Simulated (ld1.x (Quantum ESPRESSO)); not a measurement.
**Zr: generating and testing a TM potential**

Do these settings give a usable potential? It is generated, then checked for transferability, scattering, ghosts and hardness.

The numbers are computed with ld1.x (Quantum ESPRESSO) 7.5 (PBE, scalar-relativistic, spin-unpolarised reference atom).

## 1. The design

The settings as typed:

| Quantity | Value |
| --- | --- |
| element | zirconium (Zr, Z = 40) |
| type | norm-conserving Troullier–Martins (Kleinman–Bylander form) |
| frozen core | [Kr] |
| valence charge | 4 |
| reference configuration | 4d2 5s2 5p0 |
| partial waves | 5s (bound): rc 2.85 bohr; 5p (bound, empty): rc 3.60 bohr; 4d (bound): rc 1.60 bohr |
| local potential | all-electron potential smoothed inside 1.30 bohr (lloc = -1) |
| core correction | a·sin(br)/r model core inside 0.95 bohr |

The outer shells as boxes (Hund's rule for the drawing; the calculation is spin-unpolarised):

```
[Kr] core
4d [↑ ][↑ ][  ][  ][  ]
5s [↑↓]
5p [  ][  ][  ]
```

An earlier all-electron run gives the scale for the radii.

All-electron outer shells of the reference configuration (PBE, scalar-relativistic, ld1.x):

```json
{"shell": "4s", "level (eV)": "-54.50", "outermost node (bohr)": "0.55", "outermost maximum (bohr)": "1.08"}
{"shell": "4p", "level (eV)": "-32.46", "outermost node (bohr)": "0.56", "outermost maximum (bohr)": "1.17"}
{"shell": "5s", "level (eV)": "-4.44", "outermost node (bohr)": "1.47", "outermost maximum (bohr)": "3.15"}
{"shell": "4d", "level (eV)": "-3.60", "outermost node (bohr)": "0.58", "outermost maximum (bohr)": "1.59"}
{"shell": "5p", "level (eV)": "-1.47", "outermost node (bohr)": "1.70", "outermost maximum (bohr)": "4.15"}
```

## 2. Generation

File Zr.in:

```
 &input
   title='Zr', zed=40., rel=1, dft='PBE', iswitch=3,
   config='[Kr] 4d2 5s2 5p0',
   nld=3, rlderiv=3.90, eminld=-2.0, emaxld=5.0, deld=0.02
 /
 &inputp
   pseudotype=2, tm=.true., lloc=-1, rcloc=1.30,
   nlcc=.true., rcore=0.95,
   file_pseudopw='Zr.UPF', file_wfcaegen='ae.wfc', file_wfcncgen='nc.wfc', file_beta='beta', file_chi='chi'
 /
3
5S  1  0   2.00   0.00  2.85  2.85  0.0
5P  2  1   0.00   0.00  3.60  3.60  0.0
4D  3  2   2.00   0.00  1.60  1.60  0.0
 &test
   configts(1)='4d2 5s2 5p0'
 /
```

Command:

```console
$ ld1.x < Zr.in > Zr.out
```

What the program wrote to Zr.out (without the banner and most projector matrices):

```text
     Program LD1 v.7.5
     --------------------------- All-electron run ----------------------------

     Zr
     scalar relativistic calculation

     atomic number is 40.00
     dft =PBE   lsd =0 sic =0 latt =0  beta=0.20 tr2=1.0E-14
     Exchange-correlation= PBE
                           (   1   4   3   4   0   0   0)
     mesh =1225 r(mesh) = 100.59681 a.u. xmin = -7.00 dx = 0.01250
     1 Ry =  13.60569312 eV, c = 137.03599908

     n l     nl                  e(Ry)          e(Ha)          e(eV)
     1 0     1S 1( 2.00)     -1310.1237      -655.0619    -17825.1411
     2 0     2S 1( 2.00)      -181.5303       -90.7651     -2469.8452
     2 1     2P 1( 6.00)      -161.8775       -80.9388     -2202.4559
     3 0     3S 1( 2.00)       -29.7501       -14.8750      -404.7707
     3 1     3P 1( 6.00)       -23.3474       -11.6737      -317.6579
     4 0     4S 1( 2.00)        -4.0060        -2.0030       -54.5045
     4 1     4P 1( 6.00)        -2.3859        -1.1929       -32.4614
     3 2     3D 1(10.00)       -12.8408        -6.4204      -174.7080
     4 2     4D 1( 2.00)        -0.2645        -0.1323        -3.5989
     5 0     5S 1( 2.00)        -0.3263        -0.1631        -4.4392
     5 1     5P 1( 0.00)        -0.1080        -0.0540        -1.4693

     final scf error:  3.8E-15 reached in  25 iterations

     Etot =   -7197.066779 Ry,   -3598.533389 Ha,  -97921.081979 eV

     Ekin =    7400.180090 Ry,    3700.090045 Ha,  100684.579354 eV
     Encl =  -17329.433663 Ry,   -8664.716831 Ha, -235778.956414 eV
     Eh   =    2959.970718 Ry,    1479.985359 Ha,   40272.453242 eV
     Exc  =    -227.783923 Ry,    -113.891962 Ha,   -3099.158161 eV

     normalization and overlap integrals

     s(1S/1S) =  1.000000  <r> =   0.0371  <r2> =    0.0019  r(max) =   0.0241
     s(2S/2S) =  1.000000  <r> =   0.1626  <r2> =    0.0312  r(max) =   0.1368
     s(2P/2P) =  1.000000  <r> =   0.1417  <r2> =    0.0245  r(max) =   0.1093
     s(3S/3S) =  1.000000  <r> =   0.4585  <r2> =    0.2410  r(max) =   0.4060
     s(3P/3P) =  1.000000  <r> =   0.4621  <r2> =    0.2489  r(max) =   0.4010
     s(4S/4S) =  1.000000  <r> =   1.2129  <r2> =    1.6687  r(max) =   1.0764
     s(4P/4P) =  1.000000  <r> =   1.3687  <r2> =    2.1516  r(max) =   1.1748
     s(3D/3D) =  1.000000  <r> =   0.4525  <r2> =    0.2477  r(max) =   0.3495
     s(4D/4D) =  1.000000  <r> =   2.2977  <r2> =    6.6283  r(max) =   1.5859
     s(5S/5S) =  1.000000  <r> =   3.7281  <r2> =   15.8828  r(max) =   3.1538
     s(5P/5P) =  1.000000  <r> =   5.1644  <r2> =   31.0604  r(max) =   4.1521

     ------------------------ End of All-electron run ------------------------

     --------------------- Generating NC pseudopotential ---------------------

      Generating local potential from pseudized AE potential:
      Matching radius rcloc =   1.3000

      Local pseudo, rcloc= 1.298 Estimated cut-off energy=    14.60 Ry

      Computing core charge for nlcc:

       r > 0.96 : true rho core
       r < 0.96 : rho core = a sin(br)/r    a=  10.72  b=   2.19

      Integrated core pseudo-charge :  11.01

      Wfc   5S  rcut= 2.818  Using Troullier-Martins method

      Wfc   5P  rcut= 3.619  Using Troullier-Martins method

      Wfc   4D  rcut= 1.586  Using Troullier-Martins method

     ------------------- End of pseudopotential generation -------------------

     [... the all-electron block is printed once more ...]


     Computing logarithmic derivative in   3.87633
     Computing logarithmic derivative in   3.87633
     Computing the partial wave expansion
     R is outside the sphere for l=    0 j= 0.00
     R is outside the sphere for l=    1 j= 0.00
     R is outside the sphere for l=    2 j= 0.00

     ---------------------- Testing the pseudopotential ----------------------

     Zr
     scalar relativistic calculation

     atomic number is 40.00   valence charge is  4.00
     dft =PBE   lsd =0 sic =0 latt =0  beta=0.20 tr2=1.0E-14
     mesh =1225 r(mesh) = 100.59681 xmin = -7.00 dx = 0.01250

     n l     nl             e AE (Ry)        e PS (Ry)    De AE-PS (Ry)
     3 2     4D   1( 2.00)       -0.26451       -0.26450       -0.00001
     1 0     5S   1( 2.00)       -0.32628       -0.32628        0.00000
     2 1     5P   1( 0.00)       -0.10799       -0.10799        0.00000

     eps = 1.6E-15  iter =  4

     Etot =   -7197.066779 Ry,   -3598.533389 Ha,  -97921.081979 eV
     Etotps =   -20.377439 Ry,     -10.188720 Ha,    -277.249186 eV

     Ekin =       5.787775 Ry,       2.893887 Ha,      78.746684 eV
     Encl =     -14.981392 Ry,      -7.490696 Ha,    -203.832217 eV
     Ehrt =       4.818756 Ry,       2.409378 Ha,      65.562512 eV
     Ecxc =     -17.247842 Ry,      -8.623921 Ha,    -234.668842 eV
     (Ecc =     -14.641407 Ry,      -7.320703 Ha,    -199.206487 eV)
     Epseu=       1.245264 Ry,       0.622632 Ha,      16.942676 eV

     ---------------------- End of pseudopotential test ----------------------
```

Wall time 1.3 s (1 thread of Neoverse-V2, shared host). This counts the later configuration tests of the new file too.

All-electron and pseudo partial waves u(r) = r·R(r), from the program's wave files:

| r (bohr) | 5s AE | 5s PS |
| --- | --- | --- |
| 0.180 | -0.0184 | 0.0145 |
| 0.360 | 0.1637 | 0.0298 |
| 0.540 | -0.0057 | 0.0470 |
| 0.720 | -0.1949 | 0.0670 |
| 0.900 | -0.2710 | 0.0910 |
| 1.080 | -0.2410 | 0.1202 |
| 1.260 | -0.1447 | 0.1556 |
| 1.440 | -0.0196 | 0.1983 |
| 1.620 | 0.1091 | 0.2482 |
| 1.800 | 0.2274 | 0.3043 |
| 1.980 | 0.3285 | 0.3640 |
| 2.160 | 0.4106 | 0.4234 |
| 2.340 | 0.4743 | 0.4774 |
| 2.520 | 0.5212 | 0.5216 |
| 2.700 | 0.5535 | 0.5535 |
| 2.880 | 0.5732 | 0.5732 |
| 3.060 | 0.5823 | 0.5823 |
| 3.240 | 0.5825 | 0.5825 |
| 3.420 | 0.5755 | 0.5755 |
| 3.600 | 0.5627 | 0.5627 |
| 3.780 | 0.5452 | 0.5452 |
| 3.960 | 0.5244 | 0.5244 |
| 4.140 | 0.5010 | 0.5010 |
| 4.320 | 0.4760 | 0.4760 |
| 4.500 | 0.4500 | 0.4500 |
| 4.680 | 0.4235 | 0.4235 |

## 3. Configuration tests

File Zr.test.in:

```
 &input
   title='Zr', zed=40., rel=1, dft='PBE', iswitch=2,
   config='[Kr] 4d2 5s2 5p0'
 /
 &test
   file_pseudo='Zr.UPF', nconf=8,
   configts(1)='4d2 5s2 5p0',
   configts(2)='4d2 5s1 5p0',
   configts(3)='4d2 5s0 5p0',
   configts(4)='4d1 5s0 5p0',
   configts(5)='4d2 5s1.5 5p0',
   configts(6)='4d1 5s2 5p1',
   configts(7)='4d3 5s0 5p0',
   configts(8)='4d2 5s1 5p1'
 /
```

Command:

```console
$ ld1.x < Zr.test.in > Zr.test.out
```

Zr.test.out, the pseudopotential blocks, each with the warnings that came before it:

```text
     ---------------------- Testing the pseudopotential ----------------------

     Zr
     scalar relativistic calculation

     atomic number is 40.00   valence charge is  4.00
     dft =PBE   lsd =0 sic =0 latt =0  beta=0.20 tr2=1.0E-14
     mesh =1225 r(mesh) = 100.59681 xmin = -7.00 dx = 0.01250

     n l     nl             e AE (Ry)        e PS (Ry)    De AE-PS (Ry)
     3 2     4D   1( 2.00)       -0.26451       -0.26450       -0.00001
     1 0     5S   1( 2.00)       -0.32628       -0.32628        0.00000
     2 1     5P   1( 0.00)       -0.10799       -0.10799       -0.00000

     eps = 3.2E-16  iter =  4

     Etot =   -7197.066779 Ry,   -3598.533389 Ha,  -97921.081979 eV
     Etotps =   -20.377439 Ry,     -10.188720 Ha,    -277.249182 eV

     Ekin =       5.787775 Ry,       2.893888 Ha,      78.746692 eV
     Encl =     -14.981392 Ry,      -7.490696 Ha,    -203.832221 eV
     Ehrt =       4.818756 Ry,       2.409378 Ha,      65.562513 eV
     Ecxc =     -17.247842 Ry,      -8.623921 Ha,    -234.668843 eV
     (Ecc =     -14.641407 Ry,      -7.320703 Ha,    -199.206487 eV)
     Epseu=       1.245264 Ry,       0.622632 Ha,      16.942677 eV

     ---------------------- End of pseudopotential test ----------------------

     ---------------------- Testing the pseudopotential ----------------------

     Zr
     [...]
     n l     nl             e AE (Ry)        e PS (Ry)    De AE-PS (Ry)
     3 2     4D   1( 2.00)       -0.73368       -0.73044       -0.00324
     1 0     5S   1( 1.00)       -0.73090       -0.73162        0.00072
     2 1     5P   1( 0.00)       -0.46021       -0.46096        0.00075

     eps = 7.4E-16  iter =  6

     Etot =   -7196.542213 Ry,   -3598.271106 Ha,  -97913.944892 eV
     Etotps =   -19.852544 Ry,      -9.926272 Ha,    -270.107618 eV
     dEtot_ae =       0.524566 Ry
     dEtot_ps =       0.524895 Ry,   Delta E=      -0.000329 Ry

     [...]
     ---------------------- End of pseudopotential test ----------------------

     Warning: n=1, l=0 expected 0 nodes, found 1
     Warning: n=2, l=1 expected 0 nodes, found 1
     ---------------------- Testing the pseudopotential ----------------------

     Zr
     [...]
     n l     nl             e AE (Ry)        e PS (Ry)    De AE-PS (Ry)
     3 2     4D   1( 2.00)       -1.27152       -1.26982       -0.00169
     1 0     5S   1( 0.00)       -1.17881       -1.17881        0.00000
     2 1     5P   1( 0.00)       -0.85757       -0.85757        0.00000

     eps = 3.6E-18  iter =  7

     Etot =   -7195.591120 Ry,   -3597.795560 Ha,  -97901.004620 eV
     Etotps =   -18.898826 Ry,      -9.449413 Ha,    -257.131630 eV
     dEtot_ae =       1.475659 Ry
     dEtot_ps =       1.478613 Ry,   Delta E=      -0.002954 Ry

     [...]
     ---------------------- End of pseudopotential test ----------------------

     ---------------------- Testing the pseudopotential ----------------------

     Zr
     [...]
     n l     nl             e AE (Ry)        e PS (Ry)    De AE-PS (Ry)
     3 2     4D   1( 1.00)       -2.07285       -2.10745        0.03460  !
     1 0     5S   1( 0.00)       -1.78561       -2.18048        0.39487  !
     2 1     5P   1( 0.00)       -1.39421       -1.39421        0.00000

     eps = 8.2E-15  iter =  5

     Etot =   -7193.928092 Ry,   -3596.964046 Ha,  -97878.377969 eV
     Etotps =   -17.221913 Ry,      -8.610956 Ha,    -234.316062 eV
     dEtot_ae =       3.138687 Ry
     dEtot_ps =       3.155526 Ry,   Delta E=      -0.016839 Ry

     [...]
     ---------------------- End of pseudopotential test ----------------------

     ---------------------- Testing the pseudopotential ----------------------

     Zr
     [...]
     n l     nl             e AE (Ry)        e PS (Ry)    De AE-PS (Ry)
     3 2     4D   1( 2.00)       -0.48960       -0.48791       -0.00169
     1 0     5S   1( 1.50)       -0.52268       -0.52289        0.00020
     2 1     5P   1( 0.00)       -0.27730       -0.27753        0.00023

     eps = 2.7E-16  iter =  6

     Etot =   -7196.855127 Ry,   -3598.427563 Ha,  -97918.202303 eV
     Etotps =   -20.165708 Ry,     -10.082854 Ha,    -274.368430 eV
     dEtot_ae =       0.211652 Ry
     dEtot_ps =       0.211731 Ry,   Delta E=      -0.000079 Ry

     [...]
     ---------------------- End of pseudopotential test ----------------------

     BEWARE! Errors in PS-KS equations
     Warning: n=3, l=2 expected 0 nodes, found 1
     ---------------------- Testing the pseudopotential ----------------------

     Zr
     [...]
     n l     nl             e AE (Ry)        e PS (Ry)    De AE-PS (Ry)
     3 2     4D   1( 1.00)       -0.46545       -2.10745        1.64200  !
     1 0     5S   1( 2.00)       -0.43155       -0.43155        0.00000
     2 1     5P   1( 1.00)       -0.17665       -0.17665        0.00000

     eps = 7.9E-15  iter = 33

     Etot =   -7196.846042 Ry,   -3598.423021 Ha,  -97918.078696 eV
     Etotps =   -18.261665 Ry,      -9.130833 Ha,    -248.462614 eV
     dEtot_ae =       0.220737 Ry
     dEtot_ps =       2.115774 Ry,   Delta E=      -1.895037 Ry

     [...]
     ---------------------- End of pseudopotential test ----------------------

     ---------------------- Testing the pseudopotential ----------------------

     Zr
     [...]
     n l     nl             e AE (Ry)        e PS (Ry)    De AE-PS (Ry)
     3 2     4D   1( 3.00)       -0.59945       -0.59060       -0.00885  !
     1 0     5S   1( 0.00)       -0.65674       -0.66267        0.00593  !
     2 1     5P   1( 0.00)       -0.40744       -0.41392        0.00648  !

     eps = 2.2E-15  iter =  9

     Etot =   -7196.514013 Ry,   -3598.257007 Ha,  -97913.561222 eV
     Etotps =   -19.814222 Ry,      -9.907111 Ha,    -269.586221 eV
     dEtot_ae =       0.552765 Ry
     dEtot_ps =       0.563217 Ry,   Delta E=      -0.010452 Ry

     [...]
     ---------------------- End of pseudopotential test ----------------------

     ---------------------- Testing the pseudopotential ----------------------

     Zr
     [...]
     n l     nl             e AE (Ry)        e PS (Ry)    De AE-PS (Ry)
     3 2     4D   1( 2.00)       -0.34196       -0.34240        0.00044
     1 0     5S   1( 1.00)       -0.37902       -0.37921        0.00019
     2 1     5P   1( 1.00)       -0.15029       -0.15001       -0.00028

     eps = 3.1E-15  iter = 10

     Etot =   -7196.843245 Ry,   -3598.421623 Ha,  -97918.040652 eV
     Etotps =   -20.153675 Ry,     -10.076837 Ha,    -274.204717 eV
     dEtot_ae =       0.223533 Ry
     dEtot_ps =       0.223764 Ry,   Delta E=      -0.000231 Ry

     [...]
     ---------------------- End of pseudopotential test ----------------------
```

1 test gave no usable energy difference (4d1 5s2 5p1).

The tests as a table, with energies relative to 4d2 5s2 5p0. A star marks tests that logged a warning.

```csv
valence configuration,charge,ΔE all-electron (eV),error AE − PS (meV)
4d2 5s1 5p0,+1,7.137,-4.5
4d2 5s0 5p0 *,+2,20.077,-40
4d1 5s0 5p0,+3,42.704,-229
4d2 5s1.5 5p0,+0.5,2.880,-1.1
4d3 5s0 5p0,+1,7.521,-142
4d2 5s1 5p1,0,3.041,-3.1
```

## 4. Does it scatter like the atom?

Taken from the files of the generation run. The phase is arctan(r·u′/u) with u = r·R, unwrapped, with energies in Ry. A pole is an energy at which the radial function vanishes at the test radius. The pseudo phase is shifted by a multiple of π to meet the all-electron one at the reference energy. Levels narrower than the energy grid can be missing from the poles. The last column is the largest difference on the grid between −1 and +1 Ry.

| channel | radius (bohr) | reference (Ry) | poles AE | poles PS | window around the reference with phases within 0.05 rad (Ry) | largest difference near zero (rad) |
| --- | --- | --- | --- | --- | --- | --- |
| s | 3.88 | -0.33 | 0.38, 4.19 | 0.31, 1.14, 4.92 | below 0.5 | 2.535 |
| p | 3.88 | -0.11 | 1.03 | 0.90, 3.13 | below 1.1 | 0.032 |
| d | 3.88 | -0.26 | -0.13, 2.35 | -0.13, 2.33 | below 3.8 | 0.011 |

Phases (rad) along the scan:

| E (Ry) | s AE | s PS | p AE | p PS |
| --- | --- | --- | --- | --- |
| -2.00 | 1.355 | 1.354 | 1.375 | 1.369 |
| -1.52 | 1.303 | 1.302 | 1.336 | 1.332 |
| -1.04 | 1.186 | 1.183 | 1.268 | 1.264 |
| -0.56 | 0.576 | 0.570 | 1.098 | 1.094 |
| -0.08 | -1.303 | -1.308 | 0.116 | 0.116 |
| 0.40 | -1.577 | -1.612 | -1.299 | -1.315 |
| 0.88 | -1.698 | -4.232 | -1.533 | -1.565 |
| 1.36 | -1.844 | -4.790 | -1.639 | -1.727 |
| 1.84 | -2.334 | -4.927 | -1.740 | -2.463 |
| 2.32 | -4.113 | -5.263 | -1.945 | -4.484 |
| 2.80 | -4.506 | -7.021 | -3.197 | -4.659 |
| 3.28 | -4.618 | -7.604 | -4.384 | -4.733 |
| 3.76 | -4.676 | -7.737 | -4.571 | -4.795 |
| 4.24 | -4.716 | -7.799 | -4.646 | -4.882 |
| 4.72 | -4.753 | -7.840 | -4.691 | -5.115 |

## 5. Cutoff and ghost test in a Bessel basis

A separate test, outside the generator: the pseudo-atom's Hamiltonian at the reference potential is diagonalised in spherical Bessel functions j_l(qr) that vanish at 20 bohr, with q² up to the cutoff.

All-electron valence levels (Ry): 5s -0.3263, 5p -0.1080, 4d -0.2645. The lowest levels of each channel (Ry) by cutoff; the last column sums, over occupied levels, occupation times the distance from the level at 400 Ry. A positive value at high cutoff is not a bound level.

| cutoff (Ry) | s #1 | s #2 | p #1 | p #2 | d #1 | f #1 | Σ f·Δε (mRy) |
| --- | --- | --- | --- | --- | --- | --- | --- |
| 8 | -6.3553 | -0.3250 | -0.4285 | -0.1078 | -0.0827 | 0.1010 | 366.2 |
| 12 | -8.6436 | -0.3261 | -1.8601 | -0.1080 | -0.1645 | 0.1010 | 200.3 |
| 18 | -10.1713 | -0.3262 | -3.1614 | -0.1080 | -0.2321 | 0.1010 | 65.0 |
| 30 | -11.0581 | -0.3263 | -4.2051 | -0.1080 | -0.2608 | 0.1010 | 7.4 |
| 40 | -11.2992 | -0.3263 | -4.4329 | -0.1080 | -0.2642 | 0.1010 | 0.7 |
| 50 | -11.3542 | -0.3263 | -4.5153 | -0.1080 | -0.2645 | 0.1010 | 0.1 |
| 400 | -11.3734 | -0.3263 | -4.5476 | -0.1080 | -0.2645 | 0.1010 | 0.0 |

The sum stays within 10 mRy from 30 Ry and within 1 mRy from 40 Ry. The sum leaves out empty levels, which can need more. Ghost test: ghost states, bound below the all-electron valence or empty levels of the same l: s at -154.7 eV, p at -61.9 eV.

## 6. Outcome

```
                                                quantity                                        value
               cutoffs for 10 and 1 mRy, occupied levels                              30 Ry and 40 Ry
                                            bound ghosts              s at -154.74 eV, p at -61.87 eV
                            largest test error (AE − PS)  -229 meV, for 4d1 5s0 5p0 (1 test unsolved)
largest phase difference near zero energy, channels read                                    2.535 rad
```

A bound ghost (s, p) makes it unfit for use: electrons can fall into a state that the atom doesn't have. The worst unpolarised test, 4d1 5s0 5p0, is off by 229 meV on 42.7 eV; by total energies transferability rates as poor. Of the tests 1 gave no usable energy difference, which is a warning in itself. It counts as soft on the atom at that tolerance, with 30 Ry needed at the looser tolerance. The slowest occupied level is 4d: taken alone it needs 40 Ry to come within 1 mRy, against 10 Ry for 5s. Of the channels read, s scatters worst near zero energy, by up to 2.53 rad. The pseudo curves have a pole with no partner nearby in the atom's: s at 1.14 Ry. At positive energy that is a spurious or a displaced resonance.
